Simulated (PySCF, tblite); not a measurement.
# GeH2O: diradical character

Wanted: diradical character for GeH2O (`[OH][GeH]`).

Programs: tblite 0.8.0 and PySCF 2.14.0, with routines of our own; each step states its level. All values are computed. Atoms count from 0.

### 1 The system as given

4 atoms, charge 0, high-spin multiplicity 3; geometry from: distance geometry.

### 2 Geometry optimisation with GFN2-xTB, multiplicity 3

Job settings and geometry (Å):

```
{"job": {"kind": "relax", "method": "GFN2-xTB"}, "charge": 0, "multiplicity": 3}
Ge     0.670800     0.693900    -0.212800
O     -0.969500     0.278500     0.335900
H      1.605600    -0.503400     0.105600
H     -1.307000    -0.469000    -0.228700
```

Command:

```
> OMP_NUM_THREADS=1 python exch_run.py task.json out
```

One launch serves the whole session: the jobs run in the order shown.

The log of the run:

```text
step      E/eV     max force
  0    -187.93710    1.503
  1    -187.96958    0.515
  2    -187.97815    0.431
  3    -188.00430    0.241
  4    -188.00799    0.221
  5    -188.01281    0.239
  6    -188.01934    0.280
  7    -188.02878    0.282
  8    -188.03980    0.353
  9    -188.04703    0.308
 10    -188.04900    0.383
 11    -188.05200    0.143
 12    -188.05363    0.156
 13    -188.05485    0.177
 14    -188.05629    0.154
 15    -188.05721    0.081
 16    -188.05750    0.039
 17    -188.05759    0.038
 18    -188.05772    0.041
 19    -188.05793    0.047
 20    -188.05815    0.047
 21    -188.05829    0.041
 22    -188.05837    0.035
 23    -188.05841    0.027
 24    -188.05845    0.015
```

The steps of the relaxation:

| step | energy from step 0 (eV) | largest force (eV/Å) |
| --- | --- | --- |
| 0 | 0.0000 | 1.5032 |
| 1 | -0.0325 | 0.5152 |
| 2 | -0.0411 | 0.4314 |
| 3 | -0.0672 | 0.2412 |
| 4 | -0.0709 | 0.2213 |
| 5 | -0.0757 | 0.2390 |
| 6 | -0.0822 | 0.2795 |
| 7 | -0.0917 | 0.2820 |
| 8 | -0.1027 | 0.3526 |
| 9 | -0.1099 | 0.3076 |
| 10 | -0.1119 | 0.3827 |
| 11 | -0.1149 | 0.1434 |
| 12 | -0.1165 | 0.1559 |
| 13 | -0.1178 | 0.1769 |
| 14 | -0.1192 | 0.1544 |
| 15 | -0.1201 | 0.0814 |
| 16 | -0.1204 | 0.0388 |
| 17 | -0.1205 | 0.0382 |
| 18 | -0.1206 | 0.0412 |
| 19 | -0.1208 | 0.0469 |
| 20 | -0.1211 | 0.0468 |
| 21 | -0.1212 | 0.0405 |
| 22 | -0.1213 | 0.0350 |
| 23 | -0.1213 | 0.0267 |
| 24 | -0.1214 | 0.0150 |

Distances of close pairs at the start and the end, largest changes first:

```
  bond  before (Å)  after (Å)  change (Å)
Ge0–H2       1.552      1.616      +0.064
 O1–H3       0.996      0.956      -0.039
Ge0–O1       1.779      1.806      +0.027
```

The end geometry stands in the next job.

### 3 Relaxing the molecule at PBE0-D3(BJ)/def2-SVP, multiplicity 3

Job settings and geometry (Å):

```
{"job": {"kind": "geom", "xc": "PBE0", "basis": "def2-SVP", "d3": "d3bj", "grid": 1, "mult": 3}, "charge": 0, "multiplicity": 3}
Ge     0.694079     0.679011    -0.291777
O     -0.890240     0.078721     0.332427
H      1.744662    -0.451678     0.186945
H     -1.528133    -0.296508    -0.273302
```

The log of the run:

```text
step   0  E = -2152.68478911  max force = 0.018212
step   1  E = -2152.68751518  max force = 0.004543
step   2  E = -2152.68807744  max force = 0.002447
step   3  E = -2152.68814727  max force = 0.000983
step   4  E = -2152.68816796  max force = 0.000195
step   5  E = -2152.68816832  max force = 0.000073
optimisation converged
```

It took 12 s on 1 thread of Arm Neoverse N1, shared host; peak memory 0.25 GiB.

Relaxation path:

| step | energy from step 0 (eV) | largest force component (eV/Å) |
| --- | --- | --- |
| 0 | 0.0000 | 0.9365 |
| 1 | -0.0742 | 0.2336 |
| 2 | -0.0895 | 0.1258 |
| 3 | -0.0914 | 0.0505 |
| 4 | -0.0919 | 0.0100 |
| 5 | -0.0920 | 0.0038 |

Close pairs (by a distance rule), those that changed most:

| bond | before (Å) | after (Å) | change (Å) |
| --- | --- | --- | --- |
| Ge0–H2 | 1.616 | 1.566 | -0.050 |
| Ge0–O1 | 1.806 | 1.793 | -0.013 |
| O1–H3 | 0.956 | 0.965 | +0.009 |

The end geometry stands in the next job.

```
                       at the end point  value
point group (found at 0.08 Å tolerance)     C1
                      dipole moment (D)    n/a
                                   ⟨S²⟩  2.004
```

### 4 Optimising the geometry at PBE0-D3(BJ)/def2-SVP, multiplicity 1 (broken symmetry allowed)

Job settings and geometry (Å):

```
{"job": {"kind": "geom", "xc": "PBE0", "basis": "def2-SVP", "d3": "d3bj", "grid": 1, "mult": 1, "from_first": true, "bs": true}, "charge": 0, "multiplicity": 1}
Ge     0.664577     0.573001    -0.253107
O     -0.961553     0.146430     0.369016
H      1.806738    -0.419313     0.149312
H     -1.489394    -0.290573    -0.310929
```

The log of the run:

```text
step   0  E = -2152.72557337  max force = 0.037218
step   1  E = -2152.73576158  max force = 0.008090
step   2  E = -2152.74095090  max force = 0.009870
step   3  E = -2152.75126698  max force = 0.008387
step   4  E = -2152.74392475  max force = 0.012667
step   5  E = -2152.75256726  max force = 0.006138
step   6  E = -2152.75349217  max force = 0.002330
step   7  E = -2152.75353970  max force = 0.001127
step   8  E = -2152.75355111  max force = 0.000063
optimisation converged
```

It took 18 s on 1 thread of Arm Neoverse N1, shared host; peak memory 0.25 GiB.

The steps of the relaxation: (the energy doesn't fall at every step)

```
step  energy from step 0 (eV)  largest force component (eV/Å)
   0                   0.0000                          1.9138
   1                  -0.2772                          0.4160
   2                  -0.4184                          0.5075
   3                  -0.6992                          0.4313
   4                  -0.4994                          0.6514
   5                  -0.7345                          0.3156
   6                  -0.7597                          0.1198
   7                  -0.7610                          0.0580
   8                  -0.7613                          0.0032
```

Close pairs (by a distance rule), those that changed most:

```csv
bond,before (Å),after (Å),change (Å)
Ge0–H2,1.566,1.599,+0.034
Ge0–O1,1.793,1.791,-0.002
O1–H3,0.965,0.965,-0.000
```

Where it ended (Å):

```xyz
4
charge 0, multiplicity 1
Ge    0.6542    0.5885   -0.4468
O    -0.7545   -0.3100    0.1974
H     1.7016   -0.3281    0.3407
H    -1.5809    0.0591   -0.1371
```

```
                       at the end point  value
point group (found at 0.08 Å tolerance)     Cs
                      dipole moment (D)    n/a
                                   ⟨S²⟩  0.000
```

### 5 Diradical character: CASSCF and SC-NEVPT2/def2-TZVP (2,2), geometry of multiplicity 3

Job settings and geometry (Å):

```
{"job": {"kind": "cas", "basis": "def2-TZVP", "active": "magnetic"}, "charge": 0, "high_spin_multiplicity": 3}
Ge     0.664577     0.573001    -0.253107
O     -0.961553     0.146430     0.369016
H      1.806738    -0.419313     0.149312
H     -1.489394    -0.290573    -0.310929
```

Level: CASSCF and SC-NEVPT2/def2-TZVP spin states, gas phase.

The log of the run:

```text
start orbitals: natural orbitals of the high-spin HF determinant (converged)
active space: 2 electrons in 2 orbitals, 20 closed; orbitals optimised for multiplicities 3 1
macro   0  E = -2151.3869076848  dE =  0.000e+00  |g| = 1.325e-01
macro   1  E = -2151.3892959369  dE = -2.388e-03  |g| = 3.851e-02
macro   2  E = -2151.3896808740  dE = -3.849e-04  |g| = 2.501e-02
macro   3  E = -2151.3897502898  dE = -6.942e-05  |g| = 1.202e-02
macro   4  E = -2151.3897671370  dE = -1.685e-05  |g| = 3.338e-03
macro   5  E = -2151.3897690203  dE = -1.883e-06  |g| = 1.883e-03
macro   6  E = -2151.3897691863  dE = -1.660e-07  |g| = 1.004e-03
macro   7  E = -2151.3897692210  dE = -3.471e-08  |g| = 1.166e-04
CASSCF converged, mean energy = -2151.3897692210
2S+1 = 3  root 0  E(CAS) = -2151.37105937  E(NEVPT2) = -2151.82452658  occupations 1.000 1.000
2S+1 = 1  root 0  E(CAS) = -2151.40847908  E(NEVPT2) = -2151.86876037  occupations 1.899 0.101
2S+1 = 1  root 1  E(CAS) = -2151.25829720  E(NEVPT2) = -2151.77531473  occupations 1.011 0.989
2S+1 = 1  root 2  E(CAS) = -2151.15149098  E(NEVPT2) = -2151.66155546  occupations 1.899 0.101
D(spin-spin) = -0.1894 cm-1, E/D = 0.177
D(spin-orbit) = -3.1756 cm-1, D(total) = -3.0341 cm-1, E/D = 0.026
```

Wall time 4.5 s (1 thread of Arm Neoverse N1, shared host); peak memory 0.28 GiB.

From this job:

| quantity | value |
| --- | --- |
| low less high spin (NEVPT2) | -27.8 kcal/mol |
| diradical index y0 | 0.10 |
| zero-field D | -3.034 cm⁻¹ |

Mulliken spin populations of the high-spin state:

```
atom  value (e)
 Ge0       1.86
  O1       0.04
  H2       0.09
  H3       0.00
```

### 6 Diradical character: CASSCF and SC-NEVPT2/def2-TZVP (2,2), geometry of multiplicity 3

Job settings and geometry (Å):

```
{"job": {"kind": "cas", "basis": "def2-TZVP", "active": "natural", "max": 6, "thr": 0.006, "orbitals": "high"}, "charge": 0, "high_spin_multiplicity": 3}
Ge     0.664577     0.573001    -0.253107
O     -0.961553     0.146430     0.369016
H      1.806738    -0.419313     0.149312
H     -1.489394    -0.290573    -0.310929
```

With the program's defaults for keys left out, this is: CASSCF and SC-NEVPT2/def2-TZVP spin states, gas phase.

The log of the run:

```text
start orbitals: natural orbitals of the high-spin HF determinant (converged)
active space: 2 electrons in 2 orbitals, 20 closed; orbitals optimised for multiplicities 3
macro   0  E = -2151.3735184840  dE =  0.000e+00  |g| = 1.915e-02
macro   1  E = -2151.3736627709  dE = -1.443e-04  |g| = 9.407e-03
macro   2  E = -2151.3737308009  dE = -6.803e-05  |g| = 5.593e-03
macro   3  E = -2151.3737360683  dE = -5.267e-06  |g| = 3.456e-03
macro   4  E = -2151.3737374301  dE = -1.362e-06  |g| = 1.445e-03
macro   5  E = -2151.3737375932  dE = -1.631e-07  |g| = 2.899e-04
macro   6  E = -2151.3737376193  dE = -2.607e-08  |g| = 1.786e-04
CASSCF converged, mean energy = -2151.3737376193
2S+1 = 3  root 0  E(CAS) = -2151.37373762  E(NEVPT2) = -2151.82723516  occupations 1.000 1.000
2S+1 = 1  root 0  E(CAS) = -2151.39987097  E(NEVPT2) = -2151.86731328  occupations 1.909 0.091
2S+1 = 1  root 1  E(CAS) = -2151.27579355  E(NEVPT2) = -2151.77972513  occupations 1.008 0.992
2S+1 = 1  root 2  E(CAS) = -2151.16528297  E(NEVPT2) = -2151.66677863  occupations 1.909 0.091
D(spin-spin) = -0.1722 cm-1, E/D = 0.238
D(spin-orbit) = -5.0571 cm-1, D(total) = -4.9137 cm-1, E/D = 0.014
```

Wall time 3.1 s (1 thread of Arm Neoverse N1, shared host); peak memory 0.28 GiB.

J and the spin gap of this run are not to be taken as properties: the orbitals were optimised for multiplicity 3 alone, so the other state lies too high.

### 7 Diradical character: HF/def2-TZVP, geometry of multiplicity 3

Job settings and geometry (Å):

```
{"job": {"kind": "bs", "xc": "HF", "basis": "def2-TZVP", "rks": true, "grid": 1}, "charge": 0, "high_spin_multiplicity": 3}
Ge     0.664577     0.573001    -0.253107
O     -0.961553     0.146430     0.369016
H      1.806738    -0.419313     0.149312
H     -1.489394    -0.290573    -0.310929
```

Level: HF/def2-TZVP high-spin, broken-symmetry and restricted single points, gas phase.

The log of the run:

```text
high-spin state, multiplicity 3
final grid: 34992 points
cycle   1  E = -2151.2935641633  dE = -7.126e-01  |g| = 4.228e-01  |ddm| = 1.295e+00
cycle   2  E = -2151.3415616895  dE = -4.800e-02  |g| = 3.225e-01  |ddm| = 4.389e-01
cycle   3  E = -2151.3734046506  dE = -3.184e-02  |g| = 4.210e-02  |ddm| = 1.517e-01
cycle   4  E = -2151.3760519553  dE = -2.647e-03  |g| = 1.649e-02  |ddm| = 9.023e-02
cycle   5  E = -2151.3765958668  dE = -5.439e-04  |g| = 8.862e-03  |ddm| = 4.007e-02
cycle   6  E = -2151.3767623913  dE = -1.665e-04  |g| = 5.150e-03  |ddm| = 1.963e-02
cycle   7  E = -2151.3768492013  dE = -8.681e-05  |g| = 2.690e-03  |ddm| = 1.684e-02
cycle   8  E = -2151.3768783493  dE = -2.915e-05  |g| = 9.520e-04  |ddm| = 1.276e-02
cycle   9  E = -2151.3768815525  dE = -3.203e-06  |g| = 2.985e-04  |ddm| = 4.684e-03
cycle  10  E = -2151.3768818384  dE = -2.860e-07  |g| = 1.129e-04  |ddm| = 1.397e-03
cycle  11  E = -2151.3768818750  dE = -3.661e-08  |g| = 5.138e-05  |ddm| = 4.531e-04
cycle  12  E = -2151.3768818818  dE = -6.774e-09  |g| = 2.325e-05  |ddm| = 1.437e-04
converged SCF energy = -2151.3768818818

broken-symmetry state, M_S = 0, start: spins of the second site flipped
final grid: 17544 points
cycle   1  E = -2151.3831364557  dE = -3.028e-02  |g| = 5.513e-02  |ddm| = 2.597e-01
cycle   2  E = -2151.3927432045  dE = -9.607e-03  |g| = 3.279e-02  |ddm| = 1.381e-01
cycle   3  E = -2151.3986885878  dE = -5.945e-03  |g| = 1.761e-02  |ddm| = 1.576e-01
cycle   4  E = -2151.3999957715  dE = -1.307e-03  |g| = 1.199e-02  |ddm| = 6.458e-02
cycle   5  E = -2151.4008950330  dE = -8.993e-04  |g| = 4.146e-03  |ddm| = 8.746e-02
cycle   6  E = -2151.4010128688  dE = -1.178e-04  |g| = 1.704e-03  |ddm| = 3.451e-02
cycle   7  E = -2151.4010294922  dE = -1.662e-05  |g| = 6.731e-04  |ddm| = 1.392e-02
cycle   8  E = -2151.4010312727  dE = -1.780e-06  |g| = 3.182e-04  |ddm| = 4.637e-03
cycle   9  E = -2151.4010314290  dE = -1.563e-07  |g| = 1.592e-04  |ddm| = 7.183e-04
cycle  10  E = -2151.4010314898  dE = -6.075e-08  |g| = 6.394e-05  |ddm| = 4.661e-04
cycle  11  E = -2151.4010315016  dE = -1.183e-08  |g| = 2.844e-05  |ddm| = 2.516e-04
cycle  12  E = -2151.4010315039  dE = -2.297e-09  |g| = 1.156e-05  |ddm| = 9.185e-05
converged SCF energy = -2151.4010315039

<S^2> high spin = 2.0096, broken symmetry = 0.4104
E(HS) - E(BS) = 5300.23 cm-1
J_noodleman = -5300.23 cm-1
J_unprojected = -2650.11 cm-1
J_yamaguchi = -3314.31 cm-1

restricted closed-shell singlet
final grid: 17544 points
cycle   1  E = -2151.3966008572  dE = -6.642e-03  |g| = 3.916e-02  |ddm| = 2.318e-01
cycle   2  E = -2151.3970614191  dE = -4.606e-04  |g| = 2.121e-02  |ddm| = 5.113e-02
cycle   3  E = -2151.3971608573  dE = -9.944e-05  |g| = 7.131e-03  |ddm| = 1.526e-02
cycle   4  E = -2151.3971933617  dE = -3.250e-05  |g| = 1.829e-03  |ddm| = 1.309e-02
cycle   5  E = -2151.3971956858  dE = -2.324e-06  |g| = 9.071e-04  |ddm| = 2.715e-03
cycle   6  E = -2151.3971961909  dE = -5.052e-07  |g| = 2.894e-04  |ddm| = 1.412e-03
cycle   7  E = -2151.3971963115  dE = -1.205e-07  |g| = 1.161e-04  |ddm| = 8.519e-04
cycle   8  E = -2151.3971963442  dE = -3.277e-08  |g| = 4.917e-05  |ddm| = 5.097e-04
cycle   9  E = -2151.3971963516  dE = -7.325e-09  |g| = 1.442e-05  |ddm| = 3.096e-04
converged SCF energy = -2151.3971963516
```

Run time: 1.8 s. Hardware: 1 thread of Arm Neoverse N1, shared host; peak memory 0.28 GiB.

J and the spin gap of this run are not to be taken as properties: the broken-symmetry state has ⟨S²⟩ 0.41 where antiparallel sites give about 1.0, so the electrons meant to stay apart are largely paired.

In short:

```csv
quantity,value
closed shell less high spin,-12.7 kcal/mol
```

(Part 1 of 4 ends here.)
